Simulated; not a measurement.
# TaHO2: the cost of one run

Computed with an electronic-structure code (DFT PBE+D3(BJ), scalar-relativistic, plane waves, PAW, unless a step's input says otherwise).

5 further runs of the same task are left out: 3 that didn't finish, 2 set aside as unsound or not needed.

## 1. The system as given

It takes space group P-3m1 (No. 164, trigonal). Conventional cell: a = 3.178 Å, b = 3.178 Å, c = 32.000 Å, α = 90.00°, β = 90.00°, γ = 120.00°. Ta (site symmetry -3m) has 6 O at 2.28 Å as nearest neighbours. Around O (site symmetry 3m) lie 3 Ta at 2.28 Å.

Structure file:

```xyz
3
Lattice="3.1781 0.0000 0.0000 -1.5890 2.7523 0.0000 0.0000 0.0000 32.0000" Properties=species:S:1:pos:R:3 pbc="T T T"
Ta    0.0000    0.0000   16.0000
O     0.0000    1.8349   17.3478
O     1.5890    0.9174   14.6522
```

## 6. Plan of the scan

Atoms count from 1 in the order of the input.

H is moved over the surface cell; relaxed at each place: the height of the adsorbate's atoms; substrate rigid; the origin of the map has the adsorbate above O2.

First coordinate, position of H4 along the first surface vector, from above O2: 6 values from 0.000 to 0.833, periodic. Second coordinate, position of H4 along the second surface vector, from above O2: 6 values from 0.000 to 0.833, periodic.

Relaxed at each point: the height of the adsorbate's atoms; substrate rigid. Points are written as (first, second).

The two vectors of the plane (Å): (3.028, 0.000, 0.000); (-1.514, 2.623, 0.000).

(The set-up runs are not shown.)

## 7. The run at (0/6, 0/6) of the map's two axes

Input file input.yaml:

```yaml
crystal:
  lattice:
    - [3.028350806, 0.0, 0.0]
    - [-1.514175403, 2.6226287296, 0.0]
    - [0.0, 0.0, 17.7525761557]
  atoms:
    - { symbol: Ta, position: [0.0, 0.0, 0.2887630524] }
    - { symbol: O, position: [0.3333333333, 0.6666666667, 0.3522066939] }
    - { symbol: O, position: [0.6666666667, 0.3333333333, 0.2253194108] }
    - { symbol: H, position: [0.3333333333, 0.6666666667, 0.4074099495], spin: 1.0 }
basis:
  ecutwfc: 420
kpoints:
  mp_grid: { grid: [9, 9, 1] }
hamiltonian:
  xc: pbe
  pseudopotentials: { kind: paw, paw: { folder: soft_1 } }
  dispersion: d3bj
scf:
  occupations: { method: gaussian, width: 0.1 }
output:
  forces: true
  eigenvalues: true
  populations: true
magnetization:
  spin_polarized: true
relax:
  adjacent_minimum: "off"
  f_tol: 0.025
  max_steps: 16
  constraints: [{ sites: [0, 1, 2] }, { sites: [3], fix: xy }]
efield:
  axis: 3
  dipole_correction: true
  ramp_width: 0.04
```

Command:

```bash
> dft run input.yaml --threads 1 --pin off --max-ram 3072MiB --backend cpu --events-out ev --progress --plain --runs-dir out
```

What time and memory should one allow on 1 thread of Arm Neoverse V2, shared host?

About 34 s, with a peak of 0.37 GiB.
